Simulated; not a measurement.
# BPt2: one candidate of a structure search, part 3 of 3

Where does this trial cell of BPt2 go when cell and atoms are let free?

DFT PBE, scalar-relativistic, plane waves, PAW. Earlier steps stand in the parts before.

### 4 Relaxation on the finer mesh

The end of the coarse run is made exact in the group found at a tolerance of 0.06 Å and reduced to its primitive cell.

input.yaml

```yaml
crystal:
  lattice:
    - [1.5162878453, 0.8754291956, 5.2501723795]
    - [-1.5162878453, 0.8754291956, 5.2501723795]
    - [0.0, -1.7508583913, 5.2501723795]
  atoms:
    - { symbol: B, position: [0.5, 0.5, 0.5] }
    - { symbol: Pt, position: [0.0857989636, 0.0857989636, 0.0857989636] }
    - { symbol: Pt, position: [0.9142010364, 0.9142010364, 0.9142010364] }
basis:
  ecutwfc: 420
kpoints:
  mp_grid: { grid: [18, 18, 18] }
hamiltonian:
  xc: pbe
scf:
  occupations: { method: gaussian, width: 0.1 }
output:
  forces: true
  stress: true
  eigenvalues: true
relax:
  adjacent_minimum: "off"
  f_tol: 0.01
  max_steps: 80
  cell: { stress_tol: 0.05 }
```

Run with:

```bash
dft run input.yaml --threads 1 --pin off --max-ram 2560MiB --backend cpu --events-out ev --progress --plain --runs-dir out
```

Output:

```text
Warning: RAYON_NUM_THREADS=1 ignored (pool sized by the plan → 1); use --threads N
basis.fft_grid_basis auto: the FFT boxes are laid along the combinations [[1, 0, -1], [0, 1, -1], [0, 0, 1]] of the cell's own vectors, 3.033, 3.033 and 5.534 Å long. The dense box has 24×24×40 points. Along the cell's own vectors, as sized, it would have 40×40×40, 2.78 times as many. Of the 12 symmetry operations that the crystal satisfies within crystal.symmetry.tolerance (time reversal apart; of a slab, those that keep its plane) the dense box along the cell's own vectors carries 12, and the one as laid loses 8 of those. basis.fft_grid_basis: typed keeps the cell's own vectors: state it where this run's energies or levels are differenced outside the engine with another run's, or held beside a run that keeps those vectors.
Engine: dft, x86_64-unknown-linux-gnu
Pseudopotentials: kind: paw
Pseudopotential: B, paw, valence charge 3, recommended cutoff 420 eV (normal), B.paw
Pseudopotential: Pt, paw, valence charge 18, recommended cutoff 420 eV (normal), Pt.paw
Functional definition: PBE
  parameter kappa = 0.804
  parameter beta = 0.06672455060314922
  exchange = pbe_x(kappa = kappa, mu = beta*pi^2/3)
  correlation = pbe_c(beta = beta)
Crystal: 3 atoms, lattice volume = 41.815 Å³
Basis set: ecut = 420 eV, 815 PW (Γ), FFT grids on a1−a3, a2−a3, a3, exchange–correlation on 48×48×80 points (8 copies of the dense FFT grid, shifted against one another)
Bands: 24, of which v1, the nominal top of the filled ones, is band 20 counted from 1 (19 counted from 0)
Symmetry: 12 space group operations
Space group: R-3m (ITA 166), of the structure as read, at distance tolerance 3.5e-5 Å
k-points: 580 of 5832
Non-local potential: B, projectors of the file, l = 0: 2, l = 1: 2, l = 2: 1
Non-local potential: Pt, projectors of the file, l = 0: 3, l = 1: 2, l = 2: 2, l = 3: 1
PAW form: soft (Blöchl's): semilocal exchange-correlation on the pseudo side does not see the compensation charge
PAW one-centre angular grid: B, 110 points (default); XC on 64 Gauss nodes
PAW one-centre angular grid: Pt, 590 points (default); XC on 64 Gauss nodes
Initial density: superposition of atomic densities (neutral atoms: chi_scale 0, normalization atom), corrected by the library's trained network
Initial wavefunctions: pseudopotential atomic-orbital guess
Functional: x = pbe(κ = 0.804, μ = 0.2195149727645171), c = pbe(β = 0.06672455060314922)
SCF iter   1: F=—  HF=-25202.100935 eV  |F-HF|=—  |Δ(HF+E_count)|=         —  Δρ=6.49e-3  dr2=6.06e-3  ethr=1.77e-3  ⟨swp⟩=6.0  Hψ=56779  notcnv=0
preconditioner: auto → Kerker (q_TF=auto, 2.697 Å⁻¹)  [metal: Δε(μ)=0.005 eV  Ē_g=8.397 eV  σ=0.100 eV  W_gap=0.03  n_scr=16 (ndim 8)  ℏωp=27.5 eV  f_vac=0.000  D(μ)=1.12/eV (n_scr^D=2)]
SCF iter   2: F=—  HF=-25202.102167 eV  |F-HF|=—  |Δ(HF+E_count)|=   1.23e-3  Δρ=3.65e-3  dr2=1.96e-3  ethr=1.56e-5  ⟨swp⟩=1.6  Hψ=21425  notcnv=0
SCF iter   3: F=—  HF=-25202.102539 eV  |F-HF|=—  |Δ(HF+E_count)|=   3.73e-4  Δρ=3.84e-4  dr2=6.79e-5  ethr=5.04e-6  ⟨swp⟩=2.4  Hψ=20708  notcnv=0
SCF iter   4: F=—  HF=-25202.102545 eV  |F-HF|=—  |Δ(HF+E_count)|=   5.62e-6  Δρ=9.65e-5  dr2=4.66e-6  ethr=1.74e-7  ⟨swp⟩=2.4  Hψ=19190  notcnv=0
SCF iter   5: F=—  HF=-25202.102545 eV  |F-HF|=—  |Δ(HF+E_count)|=   2.58e-7  Δρ=2.60e-5  dr2=4.81e-7  ethr=1.20e-8  ⟨swp⟩=2.3  Hψ=19138  notcnv=0
SCF iter   6: F=-25202.102545 eV  HF=-25202.102545 eV  |F-HF|=6.32e-9  |Δ(HF+E_count)|=   8.71e-9  Δρ=7.63e-6  dr2=2.94e-8  ethr=2.56e-10  ⟨swp⟩=6.0  Hψ=51891  notcnv=0
SCF 1 converged in 6 iterations: F = -25202.102545 eV  dr2 = 2.94e-8
relax step   1: F+E_penalty+E_count = -25202.10254525 eV  Δ(F+E_penalty+E_count) = +0.000e0 eV  max|allowed force component| = 5.598e-2 eV/Å  Δτ_max = 0.0000 Å  P = -0.238 GPa  Ω = 41.815 Å³  (6 SCF iters, dr2 threshold 1.00e-7 eV, accepted)
Crystal: 3 atoms, lattice volume = 41.819 Å³
Initial density: handed on by an earlier stage of this run
Initial wavefunctions: those handed on with the density
iter 1 solved again at ethr=2.49e-7 eV; its pass at ethr=3.10e-3 eV (dr2=9.72e-5 eV) is discarded
SCF iter   1: F=—  HF=-25202.102631 eV  |F-HF|=—  |Δ(HF+E_count)|=         —  Δρ=5.63e-4  dr2=6.17e-5  ethr=2.49e-7  ⟨swp⟩=2.9  Hψ=66982  notcnv=0
preconditioner: auto → Kerker (q_TF=auto, 2.697 Å⁻¹)  [metal: Δε(μ)=0.002 eV  Ē_g=8.396 eV  σ=0.100 eV  W_gap=0.01  n_scr=16 (ndim 8)  ℏωp=27.5 eV  f_vac=0.000  D(μ)=1.14/eV (n_scr^D=2)]
SCF iter   2: F=—  HF=-25202.102627 eV  |F-HF|=—  |Δ(HF+E_count)|=   4.22e-6  Δρ=3.08e-4  dr2=1.94e-5  ethr=1.58e-7  ⟨swp⟩=1.0  Hψ=13920  notcnv=0
SCF iter   3: F=—  HF=-25202.102622 eV  |F-HF|=—  |Δ(HF+E_count)|=   4.42e-6  Δρ=3.44e-5  dr2=5.61e-7  ethr=4.97e-8  ⟨swp⟩=2.4  Hψ=19742  notcnv=0
iter 4 did not close the SCF: its close was put off for the readings that it lacked (scf_convergence_deferred on its scf_iter line)
SCF iter   4: F=-25202.102622 eV  HF=-25202.102622 eV  |F-HF|=1.24e-8  |Δ(HF+E_count)|=   1.47e-7  Δρ=1.04e-5  dr2=4.32e-8  ethr=1.44e-9  ⟨swp⟩=2.2  Hψ=19431  notcnv=0
iter 5 did not close the SCF: its close was put off for the readings that it lacked (scf_convergence_deferred on its scf_iter line)
SCF iter   5: F=-25202.102622 eV  HF=-25202.102622 eV  |F-HF|=2.23e-9  |Δ(HF+E_count)|=   4.89e-9  Δρ=2.61e-6  dr2=5.89e-9  ethr=1.11e-10  ⟨swp⟩=2.6  Hψ=19703  notcnv=0
SCF iter   6: F=-25202.102622 eV  HF=-25202.102622 eV  |F-HF|=3.67e-10  |Δ(HF+E_count)|=  1.13e-10  Δρ=7.95e-7  dr2=6.12e-10  ethr=1.51e-11  ⟨swp⟩=1.2  Hψ=35708  notcnv=0
SCF 2 converged in 6 iterations: F = -25202.102622 eV  dr2 = 6.12e-10
relax step   2: F+E_penalty+E_count = -25202.10262199 eV  Δ(F+E_penalty+E_count) = -7.674e-5 eV  max|allowed force component| = 3.489e-2 eV/Å  Δτ_max = 0.0032 Å  P = -0.080 GPa  Ω = 41.819 Å³  energy of the carried Pulay correction = -3.006e-6 eV  (6 SCF iters, dr2 threshold 2.90e-7 eV, accepted)
Crystal: 3 atoms, lattice volume = 41.777 Å³
iter 1 solved again at ethr=4.59e-8 eV; its pass at ethr=3.10e-3 eV (dr2=1.79e-5 eV) is discarded
SCF iter   1: F=—  HF=-25202.102724 eV  |F-HF|=—  |Δ(HF+E_count)|=         —  Δρ=2.55e-4  dr2=1.45e-5  ethr=4.59e-8  ⟨swp⟩=2.8  Hψ=68960  notcnv=0
preconditioner: auto → Kerker (q_TF=auto, 2.697 Å⁻¹)  [metal: Δε(μ)=0.002 eV  Ē_g=8.401 eV  σ=0.100 eV  W_gap=0.01  n_scr=16 (ndim 8)  ℏωp=27.6 eV  f_vac=0.000  D(μ)=1.14/eV (n_scr^D=2)]
SCF iter   2: F=—  HF=-25202.102727 eV  |F-HF|=—  |Δ(HF+E_count)|=   2.81e-6  Δρ=1.40e-4  dr2=4.84e-6  ethr=3.71e-8  ⟨swp⟩=1.0  Hψ=13920  notcnv=0
iter 3 did not close the SCF: its close was put off for the readings that it lacked (scf_convergence_deferred on its scf_iter line)
SCF iter   3: F=-25202.102726 eV  HF=-25202.102726 eV  |F-HF|=5.52e-8  |Δ(HF+E_count)|=   7.57e-7  Δρ=1.08e-5  dr2=8.66e-8  ethr=1.24e-8  ⟨swp⟩=2.2  Hψ=18623  notcnv=0
iter 4 did not close the SCF: its close was put off for the readings that it lacked (scf_convergence_deferred on its scf_iter line)
SCF iter   4: F=-25202.102726 eV  HF=-25202.102726 eV  |F-HF|=2.24e-9  |Δ(HF+E_count)|=   1.90e-8  Δρ=3.55e-6  dr2=6.55e-9  ethr=2.22e-10  ⟨swp⟩=2.0  Hψ=19474  notcnv=0
iter 5 did not close the SCF: its close was put off for the readings that it lacked (scf_convergence_deferred on its scf_iter line)
SCF iter   5: F=-25202.102726 eV  HF=-25202.102726 eV  |F-HF|=7.24e-10  |Δ(HF+E_count)|=  3.78e-10  Δρ=1.12e-6  dr2=1.38e-9  ethr=1.68e-11  ⟨swp⟩=1.2  Hψ=14947  notcnv=0
SCF iter   6: F=-25202.102726 eV  HF=-25202.102726 eV  |F-HF|=1.82e-11  |Δ(HF+E_count)|=  1.67e-10  Δρ=3.57e-7  dr2=9.30e-11  ethr=3.55e-12  ⟨swp⟩=1.6  Hψ=36343  notcnv=0
SCF 3 converged in 6 iterations: F = -25202.102726 eV  dr2 = 9.30e-11
relax step   3: F+E_penalty+E_count = -25202.10272645 eV  Δ(F+E_penalty+E_count) = -1.045e-4 eV  max|allowed force component| = 2.794e-3 eV/Å  Δτ_max = 0.0016 Å  P = +0.033 GPa  Ω = 41.777 Å³  energy of the carried Pulay correction = +2.681e-5 eV  (6 SCF iters, dr2 threshold 1.16e-7 eV, accepted)
Crystal: 3 atoms, lattice volume = 41.781 Å³
iter 1 solved again at ethr=1.89e-9 eV; its pass at ethr=3.10e-3 eV (dr2=7.36e-7 eV) is discarded
SCF iter   1: F=—  HF=-25202.102721 eV  |F-HF|=—  |Δ(HF+E_count)|=         —  Δρ=3.76e-5  dr2=9.22e-7  ethr=1.89e-9  ⟨swp⟩=2.5  Hψ=65728  notcnv=0
preconditioner: auto → Kerker (q_TF=auto, 2.697 Å⁻¹)  [metal: Δε(μ)=0.002 eV  Ē_g=8.400 eV  σ=0.100 eV  W_gap=0.01  n_scr=16 (ndim 8)  ℏωp=27.6 eV  f_vac=0.000  D(μ)=1.14/eV (n_scr^D=2)]
SCF iter   2: F=—  HF=-25202.102725 eV  |F-HF|=—  |Δ(HF+E_count)|=   4.15e-6  Δρ=2.15e-5  dr2=3.21e-7  ethr=1.89e-9  ⟨swp⟩=1.0  Hψ=13920  notcnv=0
SCF iter   3: F=—  HF=-25202.102725 eV  |F-HF|=—  |Δ(HF+E_count)|=   7.69e-8  Δρ=3.12e-6  dr2=9.49e-9  ethr=8.23e-10  ⟨swp⟩=1.7  Hψ=16083  notcnv=0
iter 4 did not close the SCF: its close was put off for the readings that it lacked (scf_convergence_deferred on its scf_iter line)
SCF iter   4: F=-25202.102725 eV  HF=-25202.102725 eV  |F-HF|=9.82e-11  |Δ(HF+E_count)|=   3.33e-9  Δρ=7.88e-7  dr2=2.89e-10  ethr=2.43e-11  ⟨swp⟩=2.1  Hψ=19252  notcnv=0
iter 5 did not close the SCF: its close was put off for the readings that it lacked (scf_convergence_deferred on its scf_iter line)
SCF iter   5: F=-25202.102725 eV  HF=-25202.102725 eV  |F-HF|=2.91e-11  |Δ(HF+E_count)|=  7.28e-12  Δρ=1.93e-7  dr2=3.65e-11  ethr=1.00e-12  ⟨swp⟩=1.8  Hψ=17244  notcnv=0
SCF iter   6: F=-25202.102725 eV  HF=-25202.102725 eV  |F-HF|=7.28e-12  |Δ(HF+E_count)|=  1.46e-11  Δρ=5.49e-8  dr2=1.37e-12  ethr=1.00e-12  ⟨swp⟩=1.7  Hψ=31985  notcnv=0
SCF 4 converged in 6 iterations: F = -25202.102725 eV  dr2 = 1.37e-12
relax step   4: F+E_penalty+E_count = -25202.10272486 eV  Δ(F+E_penalty+E_count) = +1.592e-6 eV  max|allowed force component| = 8.621e-4 eV/Å  Δτ_max = 0.0001 Å  P = -0.001 GPa  Ω = 41.781 Å³  energy of the carried Pulay correction = +2.353e-5 eV  (6 SCF iters, dr2 threshold 8.48e-9 eV, accepted)
Initial wavefunctions: pseudopotential atomic-orbital guess (no wavefunctions were taken with the density)
iter 1 solved again at ethr=7.66e-8 eV; its pass at ethr=3.10e-3 eV (dr2=2.99e-5 eV) is discarded
SCF iter   1: F=—  HF=-25202.102696 eV  |F-HF|=—  |Δ(HF+E_count)|=         —  Δρ=4.19e-6  dr2=1.30e-9  ethr=7.66e-8  ⟨swp⟩=3.8  Hψ=91820  notcnv=0
eigensolver tolerance schedule: the retry pair's looser diagonalisation over-reported the residual by 22999.33 of it (diagonalisation noise at 1.32 of the residual, at the tolerance the schedule requests for it); recorded, not acted on — ethr = c·dr2/N_el stays at c = 1.0e-1
SCF iter   2: F=—  HF=-25202.102700 eV  |F-HF|=—  |Δ(HF+E_count)|=   4.13e-6  Δρ=2.12e-6  dr2=3.23e-10  ethr=3.33e-12  ⟨swp⟩=3.7  Hψ=35631  notcnv=0
iter 3 did not close the SCF: its close was put off for the readings that it lacked (scf_convergence_deferred on its scf_iter line)
SCF iter   3: F=-25202.102700 eV  HF=-25202.102700 eV  |F-HF|=4.00e-11  |Δ(HF+E_count)|=  4.51e-10  Δρ=6.12e-7  dr2=2.61e-11  ethr=1.00e-12  ⟨swp⟩=2.3  Hψ=24990  notcnv=0
iter 4 did not close the SCF: its close was put off for the readings that it lacked (scf_convergence_deferred on its scf_iter line)
SCF iter   4: F=-25202.102700 eV  HF=-25202.102700 eV  |F-HF|=2.18e-11  |Δ(HF+E_count)|=  4.00e-11  Δρ=8.08e-8  dr2=1.40e-12  ethr=1.00e-12  ⟨swp⟩=1.0  Hψ=13920  notcnv=0
iter 5 did not close the SCF: its close was put off for the readings that it lacked (scf_convergence_deferred on its scf_iter line)
SCF iter   5: F=-25202.102700 eV  HF=-25202.102700 eV  |F-HF|=7.28e-12  |Δ(HF+E_count)|=    0.00e0  Δρ=1.87e-8  dr2=3.49e-13  ethr=1.00e-12  ⟨swp⟩=1.0  Hψ=13920  notcnv=0
iter 6 did not close the SCF: its close was put off for the readings that it lacked (scf_convergence_deferred on its scf_iter line)
SCF iter   6: F=-25202.102700 eV  HF=-25202.102700 eV  |F-HF|=1.09e-11  |Δ(HF+E_count)|=  7.28e-12  Δρ=1.12e-8  dr2=1.15e-13  ethr=1.00e-12  ⟨swp⟩=1.0  Hψ=13920  notcnv=0
SCF iter   7: F=-25202.102700 eV  HF=-25202.102700 eV  |F-HF|=3.64e-12  |Δ(HF+E_count)|=  3.64e-12  Δρ=4.55e-9  dr2=2.17e-14  ethr=1.00e-12  ⟨swp⟩=3.0  Hψ=44871  notcnv=0
SCF 5 converged in 7 iterations: F = -25202.102700 eV  dr2 = 2.17e-14
relax step   5: F+E_penalty+E_count = -25202.10270019 eV  Δ(F+E_penalty+E_count) = +2.466e-5 eV  max|allowed force component| = 8.736e-4 eV/Å  Δτ_max = 0.0000 Å  P = -0.001 GPa  Ω = 41.781 Å³  stress off target by 2.13e-2 GPa  SCF on the basis re-selected at this cell (its energy is not comparable with the rows above)  (7 SCF iters)
basis re-selected at this cell: Δ(F+E_penalty+E_count) = +2.466e-5 eV, ΔP = +0.000 GPa vs the last step (what re-selecting the basis moved, of the pressure what is left beyond the Pulay correction that the steps carried, after the strain that the cell walked since its last selection, with what the two solves' SCF thresholds leave and, on support functions, any second-order correction that the steps lacked; it is no measure of the basis error at this ecutwfc). This SCF's stress stands 2.13e-2 GPa from its target on what of the cell is left free (relax.cell.stress_tol is 5.00e-2 GPa) and its largest allowed force component is 8.74e-4 eV/Å (relax.f_tol is 1.00e-2 eV/Å): within both
SCF converged after 7 iterations
Free energy (F): -25202.102700 eV
Harris-Foulkes:  -25202.102700 eV  (|F-HF|=3.64e-12)
Internal energy: -25202.096993 eV  (E = F + TS)
E sigma→0 (E₀):  -25202.099847 eV
Entropy (-TS):   -0.005707 eV (-1.902 meV/atom)
Fermi energy:    18.346679 eV
--- Per-component energies (eV) ---
  E_band       = -411.030929
  E_kinetic    = 1323.235610
  E_local      = -3696.878618  (includes V_loc(G=0)·N_el)
  E_nonlocal   = 412.087602
  E_hartree    = 1387.082036
  E_xc         = -555.119470
  E_vxc        = -643.033125  (∫ρ·V_xc dr)
  E_paw        = -18987.153046  (= ΣΔE_a)
  E_vpaw       = -580.606855  (= ΣTr[D̂ρ^β])
  E_aug_tail   = 0.000386  (compensation charges beyond the density's cutoff)
  E_ewald      = -5085.351493
  E_smearing   = -0.005707  (= −TS)
  E_closure    = -0.000000  (closes the sum)
  Σ components = -25202.102700   (vs F -25202.102700, Δ=0.00e0)
--- Forces (eV/Å), atoms counted from 1 ---
  atom   1  B      0.00000000    -0.00000000     0.00000000
  atom   2  Pt    -0.00000000     0.00000000    -0.00087361
  atom   3  Pt    -0.00000000    -0.00000000     0.00087361
  max |Σ_I F_I| component: 2.78e-17 eV/Å
--- Stress (GPa, compression-positive) ---
       -0.011629       0.000000      -0.000000
        0.000000      -0.011629      -0.000000
       -0.000000      -0.000000       0.021289
  P = ⅓ Tr σ = -0.0007 GPa (-0.007 kbar)
--- Band table (eV; the first three rows and the last of 580) ---
  k-point 0: bands = ["-80.2594", "-80.2482", "-34.6721", "-34.4334", "-34.4298", "-34.4298", "-34.4264", "-34.4264", "6.4819", "10.6803", "13.3742", "13.4309", "13.4309", "14.6592", "14.6592", "15.2887", "15.9650", "15.9650", "15.9928", "15.9928", "19.3457", "24.2330", "24.2330", "25.8319"]
  k-point 1: bands = ["-80.2592", "-80.2481", "-34.6709", "-34.4361", "-34.4334", "-34.4309", "-34.4286", "-34.4274", "6.5475", "10.7582", "13.2580", "13.4565", "13.4578", "14.6019", "14.7165", "15.1007", "15.8822", "15.9157", "16.0301", "16.3317", "19.3606", "24.1385", "24.2358", "25.9507"]
  k-point 2: bands = ["-80.2586", "-80.2477", "-34.6675", "-34.4500", "-34.4407", "-34.4341", "-34.4320", "-34.4303", "6.7395", "10.9816", "12.9595", "13.5244", "13.5251", "14.4507", "14.8319", "14.8845", "15.7685", "15.8663", "16.0572", "16.9070", "19.3970", "23.8576", "24.2359", "26.3014"]
  k-point 579: bands = ["-80.2560", "-80.2517", "-34.5917", "-34.5153", "-34.4397", "-34.4397", "-34.4164", "-34.4164", "6.9122", "10.0304", "13.4049", "13.4049", "13.6657", "14.3444", "14.7929", "14.7929", "15.2516", "15.2516", "16.6467", "16.6467", "21.2943", "24.4672", "24.4832", "24.4832"]
--- Relaxed structure (4 steps of the walk, 4 accepted, 1 SCFs on fresh bases) ---
  F+E_penalty+E_count = -25202.10270019 eV   max|allowed force component| = 8.736e-4 eV/Å   (the final SCF, on the basis selected at the relaxed cell)
  cell:  # Å, volume = 41.7812 Å³
    - [1.5150192741771837, 0.8746967857569874, 5.254774931407381]
    - [-1.5150192741771837, 0.8746967857569874, 5.254774931407381]
    - [-2.1850173910978667e-34, -1.7493935715640192, 5.254774931399051]
  atoms:
    - { symbol: B, position: [0.49999999999999994, 0.49999999999999994, 0.5] }
    - { symbol: Pt, position: [0.08589234969401796, 0.08589234969401796, 0.08589234969401796] }
    - { symbol: Pt, position: [0.914107650305982, 0.914107650305982, 0.9141076503059818] }
```

Run time: 65 s. Hardware: 1 thread of Intel Xeon 6975P-C (Granite Rapids), shared host; peak memory 0.73 GiB.

Relaxation path:

```csv
step,energy from step 1 (eV/cell),largest force component (eV/Å),pressure (GPa),volume (Å³)
1,0.0000,0.0560,-0.24,41.81
2,-0.0001,0.0349,-0.08,41.82
3,-0.0002,0.0028,0.03,41.78
4,-0.0002,0.0009,0.00,41.78
5,-0.0002,0.0009,0.00,41.78
```

Step 1 is the start. Step 5 repeats the geometry before it on a plane-wave basis chosen anew for that cell, so its energy need not be comparable with the rows above.

Lengths and angles in the start's conventional setting:

|  | before | after | change |
| --- | --- | --- | --- |
| a (Å) | 3.033 | 3.030 | -0.1 % |
| b (Å) | 3.033 | 3.030 | -0.1 % |
| c (Å) | 15.751 | 15.764 | +0.1 % |
| volume (Å³/atom) | 13.94 | 13.93 | -0.1 % |
| shortest distance (Å) | 2.165 | 2.164 | -0.1 % |
| space group (0.01 Å) | R-3m | R-3m | same |

Forces and stress were held to the start's 12 operations: a distortion of lower symmetry was not tested.

### 5 A further run, with the input changed

Edit input.yaml of step 4 so:

```diff
@@ -12,3 +12,3 @@
 kpoints:
-  mp_grid: { grid: [18, 18, 18] }
+  mp_gri: { grid: [18, 18, 18] }
 hamiltonian:
@@ -17,6 +17,7 @@
   occupations: { method: gaussian, width: 0.1 }
+  max_iter: 50
 output:
   forces: true
+  eigenvalues: true
   stress: true
-  eigenvalues: true
 relax:
```

Run with:

```bash
dft run input.yaml --threads 1 --pin off --max-ram 2560MiB --backend cpu --events-out ev --progress --plain --runs-dir out
```

Output:

```text
Error: YAML parse error: error: line 13 column 3: unknown field `mp_gri`, expected one of mp_grid, list, band_path, initial_grid, further_shifts
  --> <input>:13:3
   |
11 |   ecutwfc: 420
12 | kpoints:
13 |   mp_gri: { grid: [18, 18, 18] }
   |   ^ unknown field `mp_gri`, expected one of mp_grid, list, band_path, initial_grid, further_shifts
14 | hamiltonian:
15 |   xc: pbe
   |
```

Run time: 0.02 s. Hardware: 1 thread of Intel Xeon 6975P-C (Granite Rapids), shared host; peak memory 0.024 GiB.

### 6 What went wrong

Nothing was computed: the input was turned down at the start. The line that matters: «line 13 column 3: unknown field `mp_gri`, expected one of mp_grid, list, band_path, initial_grid, further_shifts»

In the input, kpoints.mp_gri.grid is [18, 18, 18]; kpoints.mp_grid.grid is missing. The parser met a name that isn't among its keywords: a slip in spelling.

The cure: correct the name of the key.

### 7 Results

The summary covers parts 1 to 3. Changes of volume or cell count from the first structure of part 1.

| quantity | value |
| --- | --- |
| symmetry at the end (tolerance 0.05 Å) | space group R-3m (No. 166) |
| conventional cell | a = 3.030 Å, b = 3.030 Å, c = 15.764 Å, α = 90.00°, β = 90.00°, γ = 120.00° |
| volume | 13.93 Å³/atom |
| energy over the elements | -0.05 eV/atom |
| gap on the mesh | none (metal) |

What this shows: The symmetry goes from space group R3m (No. 160) to space group R-3m (No. 166), and the volume per atom shrinks by 5.5 % from the first guess. The formation energy of this structure is too near zero to say whether it is bound against the elements. No finished test with a distortion of lower symmetry is shown, so the end may be a saddle point. Spin-orbit coupling is left out for Pt.
